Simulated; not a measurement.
# FH3SeSi2: atomisation energy

How much energy holds FH3SeSi2 together? The task is an atomisation energy, for FH3SeSi2.

Computed with an electronic-structure code through its Python package. Level of theory: r2SCAN/6-31G*.

### 1 The system

Bond lengths: F1–Si2 1.712 Å, Si2–Si3 2.172 Å, Si2–Se4 2.343 Å, Si3–Se4 2.251 Å, Si2–H5 1.463 Å, Si3–H6 1.495 Å, Si3–H7 1.506 Å. Angles: F1–Si2–Si3 111.7°, F1–Si2–Se4 111.4°, F1–Si2–H5 123.1°, Si3–Si2–Se4 59.7°, Si3–Si2–H5 118.8°, Se4–Si2–H5 115.4°, Si2–Si3–Se4 63.9°, Si2–Si3–H6 115.9°, Si2–Si3–H7 116.2°, Se4–Si3–H6 113.1°, Se4–Si3–H7 113.2°, H6–Si3–H7 121.0°, Si2–Se4–Si3 56.4°.

Input file fh3sesi2.xyz:

```xyz
7

F    -1.58340   -1.67540    0.38680
Si   -1.08800   -0.10110   -0.06820
Si    1.04360    0.18760    0.23250
Se    0.38190   -0.15930   -1.89130
H    -1.97160    1.06330   -0.01040
H     1.48140    1.59440    0.48810
H     1.79740   -0.97760    0.81680
```

### 2 The code

File fh3sesi2_tae.py:

```python
from collections import Counter

import dft as az


def energy(molecule, charge=0, unpaired=0):
    calc = (
        molecule.calculation()
        .basis(gaussian="6-31G*")
        .functional("r2scan")
        .accuracy("medium")
    )
    if charge:
        calc = calc.charge(charge)
    if unpaired:
        calc = calc.spin("collinear", total=unpaired)
    report = calc.run(threads=1, backend="cpu").report
    if report["published_state_doubts"]:
        print("  doubts:", report["published_state_doubts"])
    return report["free_energy_ev"]


def main() -> None:
    mol = az.Crystal.molecule_from_extxyz("fh3sesi2.xyz")

    unpaired = {"F": 1, "Si": 2, "Se": 2, "H": 1}
    counts = Counter(site.symbol for site in mol.cartesian_sites)
    atom_energy = {s: energy(az.Crystal.molecule().atom(s, (0, 0, 0)), 0, unpaired[s]) for s in counts}
    whole = energy(mol, 0, 0)
    for s, e in atom_energy.items():
        print(f"{s:2s} x{counts[s]}  {e:14.5f} eV")
    print(f"FH3SeSi2: {whole:.5f} eV")
    split = sum(counts[s] * e for s, e in atom_energy.items()) - whole
    print(f"atomisation energy (no zero-point term): {split:.3f} eV, {split / sum(counts.values()):.3f} eV an atom")


if __name__ == "__main__":
    main()
```

### 3 The calls as engine input

The package turns the script's settings into the engine's input (first run):

```yaml
crystal:
  periodic: [false, false, false]
  atoms:
    - { symbol: F, position_ang: [0.0, 0.0, 0.0] }
accuracy: medium
basis:
  gaussian:
    orbitals: "6-31G*"
hamiltonian:
  xc: r2scan
magnetization:
  spin_polarized: true
  initial_magnetization: 1.0
```

### 4 Running it

Command:

```console
$ python fh3sesi2_tae.py
```

Log:

```text
F  x1     -2712.28292 eV
Si x2     -7872.84156 eV
Se x1    -65339.38624 eV
H  x3       -13.55744 eV
FH3SeSi2: -83860.35759 eV
atomisation energy (no zero-point term): 22.333 eV, 3.190 eV an atom
```

It took 11 s on 1 thread of Arm Neoverse V1, shared host; peak memory 0.21 GiB.

### 5 Inputs of later runs

The engine's inputs for some of the other runs:

Run 2, against run 1:

```diff
@@ -4 +4 @@
-    - { symbol: F, position_ang: [0.0, 0.0, 0.0] }
+    - { symbol: Si, position_ang: [0.0, 0.0, 0.0] }
@@ -13 +13 @@
-  initial_magnetization: 1.0
+  initial_magnetization: 2.0
```

Run 3, against run 1:

```diff
@@ -4 +4 @@
-    - { symbol: F, position_ang: [0.0, 0.0, 0.0] }
+    - { symbol: Se, position_ang: [0.0, 0.0, 0.0] }
@@ -13 +13 @@
-  initial_magnetization: 1.0
+  initial_magnetization: 2.0
```

Run 5, against run 1:

```diff
@@ -4 +4,7 @@
-    - { symbol: F, position_ang: [0.0, 0.0, 0.0] }
+    - { symbol: F, position_ang: [-1.5834, -1.6754, 0.3868] }
+    - { symbol: Si, position_ang: [-1.088, -0.1011, -0.0682] }
+    - { symbol: Si, position_ang: [1.0436, 0.1876, 0.2325] }
+    - { symbol: Se, position_ang: [0.3819, -0.1593, -1.8913] }
+    - { symbol: H, position_ang: [-1.9716, 1.0633, -0.0104] }
+    - { symbol: H, position_ang: [1.4814, 1.5944, 0.4881] }
+    - { symbol: H, position_ang: [1.7974, -0.9776, 0.8168] }
@@ -11,3 +16,0 @@
-magnetization:
-  spin_polarized: true
-  initial_magnetization: 1.0
```

### 6 Run by run

The 5 runs, in the order started:

| run | system | unpaired or total moment | energy (eV) | <S²> | SCF cycles | CPU time (s) |
| --- | --- | --- | --- | --- | --- | --- |
| 1 | F | 1 | -2712.2829 | 0.75 | 11 | 0.45 |
| 2 | Si | 2 | -7872.8416 | 2.00 | 32 | 1.1 |
| 3 | Se | 2 | -65339.3862 | 2.00 | 36 | 3.3 |
| 4 | H | 1 | -13.5574 | 0.75 | 7 | 0.28 |
| 5 | FH3SeSi2 | not set | -83860.3576 | 0.00 | 16 | 5.7 |

Totals carry meaning only in balanced differences at one level of theory.

### 7 Summary of results

```
                         quantity      value
atomisation energy, no zero point  22.333 eV
                    runs compared          5
```

What this shows: Zero-point motion and spin-orbit terms of the atoms are left out, and both would lower it. 22.333 eV from the electronic energies, without the zero-point term. Notes:
- The geometry is a force-field or estimated start, not a minimum of this method, and the basis set is short of its limit. All parts are taken at fixed geometry, without zero-point energy.
- The spin-orbit lowering of heavy atoms is left out.
